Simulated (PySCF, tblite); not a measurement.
**C₂H₁₁BrO₂Si₃: geometry, infrared bands and NMR shifts**

Wanted: the infrared bands and NMR shifts of C₂H₁₁BrO₂Si₃ (`C[SiH](C)O[SiH2]O[SiH2]Br`), by calculation.

Programs: tblite 0.8.0 and PySCF 2.14.0, with density-fitted response routines of our own. Each step states its level of theory. These are calculated values for one molecule in the gas phase, unless marked as measured. Atoms count from 0, in the outputs and in this text.

## Step 1: Starting geometry

19 atoms, charge 0, multiplicity 1; geometry from: force field or distance geometry start.

Bonds of the start (Å): C0–Si1 1.85, Si1–C2 1.86, Si1–O3 1.66, O3–Si4 1.65, Si4–O5 1.64, O5–Si6 1.66, Si6–Br7 2.22, C0–H8 1.09, C0–H9 1.08, C0–H10 1.11, Si1–H11 1.49, C2–H12 1.11, C2–H13 1.09, C2–H14 1.11, Si4–H15 1.48, Si4–H16 1.49, Si6–H17 1.48, Si6–H18 1.49.

## Step 2: Geometry optimisation with GFN2-xTB

The job: settings as JSON, then the geometry in Å.

```
{"job": {"kind": "relax", "xc": "GFN2-xTB", "basis": "xTB"}, "charge": 0, "multiplicity": 1}
C     -2.385100     0.007600    -1.515200
Si    -1.731300    -0.436700     0.152700
C     -2.735500     0.357700     1.499100
O     -0.116200    -0.063000     0.306600
Si     1.349700    -0.581700    -0.241400
O      2.542400     0.422400     0.275800
Si     4.190200     0.533400     0.165300
Br     4.861600     2.359100     1.227500
H     -2.308100     1.084100    -1.689300
H     -1.846600    -0.504700    -2.303000
H     -3.451100    -0.269900    -1.604700
H     -1.861200    -1.913600     0.319800
H     -3.802100     0.074800     1.421600
H     -2.388100     0.063200     2.485300
H     -2.689700     1.460600     1.431900
H      1.616300    -1.954500     0.240500
H      1.335400    -0.578200    -1.726500
H      4.593800     0.604400    -1.255500
H      4.815800    -0.655700     0.801700
```

The run is started by

```console
$ OMP_NUM_THREADS=1 python probes_run.py task.json out
```

One launch serves the whole session: the jobs run in the order shown.

What it wrote:

```text
step      E/eV     max force
  0    -749.85043    1.664
  1    -749.95604    0.634
  2    -749.99810    0.541
  3    -750.03019    0.425
  4    -750.05030    0.312
  5    -750.06383    0.285
  6    -750.07820    0.256
  7    -750.09142    0.290
  8    -750.09995    0.208
  9    -750.10416    0.148
 10    -750.10742    0.137
 11    -750.11193    0.245
 12    -750.11851    0.300
 13    -750.12561    0.217
 14    -750.13098    0.174
 15    -750.13448    0.164
 16    -750.13750    0.220
 17    -750.14088    0.198
 18    -750.14406    0.131
 19    -750.14649    0.095
 20    -750.14830    0.125
 21    -750.14978    0.127
 22    -750.15103    0.083
 23    -750.15213    0.090
 24    -750.15308    0.090
 25    -750.15391    0.078
 26    -750.15466    0.062
 27    -750.15544    0.090
 28    -750.15654    0.137
 29    -750.15824    0.164
 30    -750.16037    0.137
 31    -750.16213    0.090
 32    -750.16318    0.059
 33    -750.16388    0.062
 34    -750.16463    0.077
 35    -750.16568    0.073
 36    -750.16688    0.069
 37    -750.16795    0.067
 38    -750.16880    0.082
 39    -750.16957    0.075
 40    -750.17048    0.071
 41    -750.17165    0.092
 42    -750.17295    0.087
 43    -750.17414    0.107
 44    -750.17510    0.085
 45    -750.17594    0.065
 46    -750.17680    0.060
 47    -750.17767    0.085
 48    -750.17840    0.089
 49    -750.17897    0.063
 50    -750.17947    0.051
 51    -750.17997    0.053
 52    -750.18052    0.076
 53    -750.18113    0.080
 54    -750.18178    0.067
 55    -750.18257    0.063
 56    -750.18366    0.077
 57    -750.18523    0.106
 58    -750.18728    0.131
 59    -750.18960    0.125
 60    -750.19202    0.125
 61    -750.19391    0.102
 62    -750.18928    0.412
 63    -750.19605    0.098
 64    -750.19693    0.071
 65    -750.20018    0.160
 66    -750.20142    0.082
 67    -750.20436    0.101
 68    -750.20712    0.175
 69    -750.20964    0.090
 70    -750.21089    0.145
 71    -750.21235    0.096
 72    -750.21357    0.080
 73    -750.21646    0.139
 74    -750.21910    0.148
 75    -750.22100    0.171
 76    -750.22278    0.140
 77    -750.22448    0.162
 78    -750.22593    0.140
 79    -750.22818    0.135
 80    -750.23077    0.210
 81    -750.23414    0.200
 82    -750.23884    0.257
 83    -750.24583    0.170
 84    -750.24782    0.505
 85    -750.25325    0.136
 86    -750.25656    0.158
 87    -750.26393    0.251
 88    -750.27524    0.362
 89    -750.28922    0.283
 90    -750.29779    0.296
 91    -750.30343    0.117
 92    -750.30616    0.119
 93    -750.31014    0.103
 94    -750.31349    0.089
 95    -750.31651    0.113
 96    -750.31793    0.074
 97    -750.31880    0.113
 98    -750.31967    0.075
 99    -750.32065    0.070
100    -750.32190    0.047
101    -750.32226    0.046
102    -750.32269    0.045
103    -750.32306    0.048
104    -750.32361    0.043
105    -750.32408    0.046
106    -750.32442    0.039
107    -750.32468    0.035
108    -750.32497    0.037
109    -750.32537    0.052
110    -750.32586    0.052
111    -750.32639    0.042
112    -750.32697    0.047
113    -750.32759    0.052
114    -750.32813    0.042
115    -750.32851    0.045
116    -750.32878    0.045
117    -750.32904    0.043
118    -750.32936    0.043
119    -750.32978    0.044
120    -750.33026    0.047
121    -750.33078    0.050
122    -750.33131    0.050
123    -750.33178    0.041
124    -750.33218    0.041
125    -750.33254    0.051
126    -750.33290    0.056
127    -750.33323    0.051
128    -750.33350    0.042
129    -750.33371    0.031
130    -750.33386    0.040
131    -750.33399    0.033
132    -750.33413    0.024
133    -750.33427    0.020
134    -750.33438    0.019
135    -750.33449    0.023
136    -750.33461    0.025
137    -750.33476    0.021
138    -750.33492    0.024
139    -750.33508    0.035
140    -750.33524    0.039
141    -750.33539    0.033
142    -750.33551    0.025
143    -750.33560    0.019
144    -750.33567    0.023
145    -750.33576    0.026
146    -750.33589    0.028
147    -750.33608    0.035
148    -750.33632    0.042
149    -750.33659    0.046
150    -750.33691    0.041
151    -750.33733    0.050
152    -750.33789    0.063
153    -750.33844    0.055
154    -750.33916    0.068
155    -750.33991    0.086
156    -750.34120    0.096
157    -750.34234    0.097
158    -750.34361    0.075
159    -750.34309    0.144
160    -750.34479    0.061
161    -750.34520    0.044
162    -750.34656    0.068
163    -750.34736    0.087
164    -750.34886    0.084
165    -750.35040    0.096
166    -750.35205    0.115
167    -750.35338    0.094
168    -750.35476    0.118
169    -750.35594    0.107
170    -750.35731    0.083
171    -750.35820    0.092
172    -750.35946    0.091
173    -750.36096    0.090
174    -750.35966    0.218
175    -750.36257    0.078
176    -750.36342    0.091
177    -750.36541    0.094
178    -750.36620    0.191
179    -750.36909    0.101
180    -750.37154    0.086
181    -750.37595    0.123
182    -750.37893    0.096
183    -750.38122    0.223
184    -750.38272    0.167
185    -750.38427    0.125
186    -750.38490    0.087
187    -750.38561    0.073
188    -750.38601    0.063
189    -750.38633    0.043
190    -750.38677    0.037
191    -750.38701    0.030
192    -750.38720    0.030
193    -750.38734    0.032
194    -750.38745    0.029
195    -750.38757    0.025
196    -750.38772    0.031
197    -750.38793    0.029
198    -750.38820    0.036
199    -750.38848    0.044
200    -750.38878    0.040
201    -750.38914    0.053
202    -750.38966    0.069
203    -750.39042    0.079
204    -750.39144    0.090
205    -750.39265    0.091
206    -750.39390    0.090
207    -750.39498    0.071
208    -750.39583    0.065
209    -750.39573    0.152
210    -750.39667    0.051
211    -750.39698    0.028
212    -750.39721    0.028
213    -750.39734    0.020
214    -750.39744    0.019
215    -750.39752    0.014
216    -750.39758    0.015
217    -750.39762    0.012
218    -750.39765    0.007
```

Along the way: (not every step is listed)

```tsv
step	energy from step 0 (eV)	largest force (eV/Å)
0	0.0000	1.6638
1	-0.1056	0.6338
2	-0.1477	0.5410
3	-0.1798	0.4246
4	-0.1999	0.3121
5	-0.2134	0.2847
6	-0.2278	0.2558
7	-0.2410	0.2900
8	-0.2495	0.2079
28	-0.3061	0.1371
48	-0.3280	0.0889
68	-0.3567	0.1750
88	-0.4248	0.3619
108	-0.4745	0.0371
128	-0.4831	0.0423
148	-0.4859	0.0420
168	-0.5043	0.1185
188	-0.5356	0.0632
208	-0.5454	0.0646
213	-0.5469	0.0202
214	-0.5470	0.0185
215	-0.5471	0.0137
216	-0.5471	0.0152
217	-0.5472	0.0115
218	-0.5472	0.0073
```

Close pairs (by a distance rule), those that changed most:

```tsv
bond	before (Å)	after (Å)	change (Å)
O5–Si6	1.655	1.598	-0.057
C0–Si1	1.846	1.895	+0.049
O3–Si4	1.649	1.601	-0.048
Si1–C2	1.858	1.901	+0.043
Si6–H18	1.487	1.451	-0.035
Si4–H16	1.485	1.454	-0.032
Si6–H17	1.479	1.450	-0.029
Si4–H15	1.479	1.452	-0.027
```

The next job starts from the end point, and lists it.

## Step 3: Vibrational analysis with GFN2-xTB

The job: settings as JSON, then the geometry in Å.

```
{"job": {"kind": "ir", "xc": "GFN2-xTB", "basis": "xTB"}, "charge": 0, "multiplicity": 1}
C     -2.004013     0.460666    -1.351005
Si    -1.509786    -0.630456     0.117517
C     -1.284648     0.402223     1.697270
O     -0.097722    -1.403084    -0.224561
Si     1.376640    -1.658046    -0.793975
O      2.382126    -0.470897    -0.296766
Si     2.648718     0.934008     0.417122
Br     1.395085     2.459409    -0.549163
H     -1.322263     1.299502    -1.475094
H     -2.002772    -0.105617    -2.278068
H     -3.000492     0.869314    -1.217331
H     -2.401694    -1.776631     0.332257
H     -2.247059     0.652977     2.132748
H     -0.717303    -0.139542     2.449514
H     -0.771899     1.340035     1.498004
H      1.891728    -2.855679    -0.154408
H      1.391742    -1.562379    -2.244286
H      4.026733     1.275837     0.123933
H      2.237073     0.917609     1.808830
```

What it wrote:

```text
mode    cm-1     km/mol
  1      28.3      3.74
  2      41.4      3.90
  3      45.3      0.97
  4      56.3      0.51
  5      64.1      1.97
  6      78.4     10.09
  7     119.3      0.03
  8     122.9      0.28
  9     168.8      5.42
 10     177.9      9.66
 11     204.6     13.49
 12     240.1     21.93
 13     290.1     36.20
 14     433.0     13.57
 15     507.5     14.11
 16     528.9    121.87
 17     566.7    104.71
 18     589.9     11.56
 19     607.4     96.77
 20     616.2      5.20
 21     625.4     12.98
 22     676.0     28.94
 23     709.4     71.01
 24     748.4    506.21
 25     759.2     12.51
 26     769.1    379.59
 27     770.6    290.17
 28     797.6      1.72
 29     802.1    113.27
 30     838.6    214.98
 31     839.8    212.94
 32     865.4    142.24
 33    1072.1    618.72
 34    1123.2    539.31
 35    1373.3     18.90
 36    1378.1     21.97
 37    1473.6      1.30
 38    1479.2      0.29
 39    1482.5      2.23
 40    1490.6      1.81
 41    2203.6    379.65
 42    2335.0    267.94
 43    2350.0    327.47
 44    2355.7    202.56
 45    2374.7    198.13
 46    3025.5      2.81
 47    3028.8     21.78
 48    3031.9     28.38
 49    3039.7     17.52
 50    3049.4     14.38
 51    3054.6     30.14
```

Which atoms move in the most intense modes:

```tsv
cm⁻¹	km/mol	atoms
748	506.2	H18 25 %, H17 23 %, H16 11 %
769	379.6	H18 45 %, H17 39 %
771	290.2	H16 44 %, H15 42 %
1072	618.7	O3 50 %, O5 25 %, Si4 15 %
1123	539.3	O5 52 %, O3 27 %, Si6 11 %
2204	379.6	H11 97 %
2335	267.9	H16 77 %, H15 18 %
2350	327.5	H18 83 %
```

## Step 4: NMR shieldings: PBE0/pcSseg-1

The job, as its differences from that of step 3:

```diff
@@ -1,2 +1,2 @@
-{"job": {"kind": "ir", "xc": "GFN2-xTB", "basis": "xTB"}, "charge": 0, "multiplicity": 1}
+{"job": {"kind": "nmr", "xc": "PBE0", "basis": "pcSseg-1"}, "charge": 0, "multiplicity": 1}
 C     -2.004013     0.460666    -1.351005
```

With the program's defaults for keys left out, this is: GIAO PBE0/pcSseg-1 NMR shielding, non-relativistic, gas phase.

What it wrote:

```text
coarse grid: 74480 points
cycle   1  E = -3674.6684705018  dE = -3.978e-01  |g| = 1.282e+00  |ddm| = 4.057e+00
cycle   2  E = -3674.3644660463  dE =  3.040e-01  |g| = 1.703e+00  |ddm| = 2.093e+00
cycle   3  E = -3674.8811518195  dE = -5.167e-01  |g| = 2.607e-01  |ddm| = 1.569e+00
cycle   4  E = -3674.8922323543  dE = -1.108e-02  |g| = 6.929e-02  |ddm| = 2.328e-01
cycle   5  E = -3674.8933190735  dE = -1.087e-03  |g| = 1.676e-02  |ddm| = 6.508e-02
cycle   6  E = -3674.8933776725  dE = -5.860e-05  |g| = 2.462e-03  |ddm| = 1.369e-02
cycle   7  E = -3674.8933783596  dE = -6.871e-07  |g| = 1.092e-03  |ddm| = 2.996e-03
final grid: 152776 points
cycle   8  E = -3674.8934759469  dE =  1.615e-07  |g| = 1.718e-03  |ddm| = 3.174e-03
cycle   9  E = -3674.8934750891  dE =  8.578e-07  |g| = 2.824e-03  |ddm| = 3.040e-03
cycle  10  E = -3674.8934764607  dE = -1.372e-06  |g| = 1.341e-04  |ddm| = 1.870e-03
cycle  11  E = -3674.8934764641  dE = -3.371e-09  |g| = 8.079e-06  |ddm| = 1.260e-04
cycle  12  E = -3674.8934764641  dE = -1.091e-11  |g| = 4.797e-06  |ddm| = 1.410e-05
converged SCF energy = -3674.8934764641

GIAO shielding tensors (ppm)
atom      isotropic    diamagn.    paramagn.     s11        s22        s33       span
  0 C      185.539     256.516     -70.977    177.923    186.121    192.574     14.651
  1 Si     349.735     881.623    -531.888    308.043    364.841    376.320     68.276
  2 C      184.499     257.677     -73.179    174.681    185.500    193.316     18.635
  3 O      256.257     402.225    -145.967    219.017    234.684    315.071     96.053
  4 Si     397.820     881.852    -484.032    384.128    403.791    405.541     21.413
  5 O      245.094     403.013    -157.918    207.649    225.931    301.704     94.055
  6 Si     375.007     879.975    -504.968    344.846    369.766    410.411     65.565
  7 Br    2555.354    3130.049    -574.695   2164.476   2689.274   2812.313    647.837
  8 H       30.705      35.089      -4.384     24.791     29.093     38.230     13.439
  9 H       31.228      31.520      -0.293     27.193     28.366     38.124     10.931
 10 H       31.766      30.088       1.678     27.633     28.295     39.371     11.739
 11 H       26.380      29.275      -2.895     22.611     24.357     32.171      9.560
 12 H       31.692      30.453       1.239     27.585     27.971     39.518     11.933
 13 H       31.203      33.381      -2.178     27.214     29.001     37.395     10.181
 14 H       30.787      35.759      -4.973     25.629     29.309     37.422     11.793
 15 H       26.763      29.157      -2.394     22.656     24.341     33.291     10.635
 16 H       26.640      30.662      -4.022     23.568     24.283     32.069      8.501
 17 H       26.011      27.143      -1.132     20.998     24.141     32.893     11.894
 18 H       25.858      30.968      -5.110     22.867     23.541     31.167      8.300
```

Wall time 66 s (1 thread of Arm Neoverse V1, shared host); peak memory 1.1 GiB.

The references, computed at this level on geometries of the same kind, shield at (ppm): ¹H TMS 31.72, ¹³C TMS 186.9, ²⁹Si TMS 349.2, ¹⁷O H2O 336.1, ⁷⁹Br HBr 2622. Their shielding less the atom's gives the shift. The references are single molecules in the gas phase, so shifts against H2O, NH3, PH3, H3PO4 or CFCl3 are not on the usual liquid scales and can be off by tens of ppm. Atoms listed in one row are averaged.

```tsv
atoms	environment	σ (ppm)	δ (ppm)	δ scaled to CDCl3
C0, C2	methyl carbon bonded to Si	185.0	1.9	-0.1
H17, H18	hydrogen on a silicon bonded to Br, O	25.93	5.78	–
H11	hydrogen on a silicon bonded to 2 C, O	26.38	5.34	–
H15, H16	hydrogen on a silicon bonded to 2 O	26.70	5.02	–
H8, H9, H10, H12, H13, H14	hydrogen on a methyl carbon bonded to Si	31.23	0.49	0.56
Si1	silicon bonded to 2 C, O, H	349.7	-0.6	–
Si6	silicon bonded to Br, O, 2 H	375.0	-25.8	–
Si4	silicon bonded to 2 O, 2 H	397.8	-48.7	–
O5	oxygen bonded to 2 Si	245.1	91.0	–
O3	oxygen bonded to 2 Si	256.3	79.8	–
Br7	bromine bonded to Si	2555	67	–
```

The scaled column applies a straight-line fit of computed shieldings to shifts measured in CDCl3, with any fitted terms for Cl, Br or S neighbours (root-mean-square error 0.16 ppm for H, 1.9 ppm for C).

Charges from the same density, by scheme (e):

```tsv
atoms	Mulliken	IAO	Hirshfeld	ESP fit
C0, C2	-0.66	-0.74	-0.22	-0.82
Si1	0.99	1.15	0.44	1.03
O3	-0.73	-0.88	-0.30	-0.52
Si4	1.04	1.22	0.46	0.65
O5	-0.72	-0.89	-0.30	-0.34
Si6	0.91	0.98	0.40	0.35
Br7	-0.39	-0.28	-0.09	-0.19
```

Mayer bond orders: C0–Si1 0.95, Si1–C2 0.94, Si1–O3 0.86, O3–Si4 1.00, Si4–O5 0.88, O5–Si6 1.01, Si6–Br7 0.90.

## Step 5: Summary of results

| quantity | value |
| --- | --- |
| strongest single infrared mode (GFN2-xTB) | 1072 cm⁻¹, 619 km/mol |
| zero-point energy (GFN2-xTB) | 79.2 kcal/mol |
| ¹³C shifts against TMS (PBE0/pcSseg-1, means over atoms taken as alike) | 1.9 ppm |
| ¹H shifts against TMS (PBE0/pcSseg-1, means over atoms taken as alike) | 5.78, 5.34, 5.02, 0.49 ppm |
| ²⁹Si shifts against TMS (PBE0/pcSseg-1) | -0.6, -25.8, -48.7 ppm |
| ¹⁷O shifts against H2O (PBE0/pcSseg-1) | 91.0, 79.8 ppm |
| ⁷⁹Br shifts against HBr (PBE0/pcSseg-1) | 67 ppm |

**Reading.** Relaxing lowered the energy by 0.547 eV in 218 steps; the close pair that moved most is O5–Si6, from 1.655 to 1.598 Å. All 51 modes are real, so the xTB geometry is a minimum. The strongest single mode, at 1072 cm⁻¹, moves mainly O3 and O5. Unscaled tight-binding wavenumbers are off by several per cent, some by more. Its intensities can rank the bands wrongly. At PBE0/pcSseg-1: The widest tensor belongs to Br7: span 648 ppm, with a paramagnetic part of -575 ppm. Spin-orbit coupling is left out, which matters for shieldings and couplings at and beside the heavy atoms.
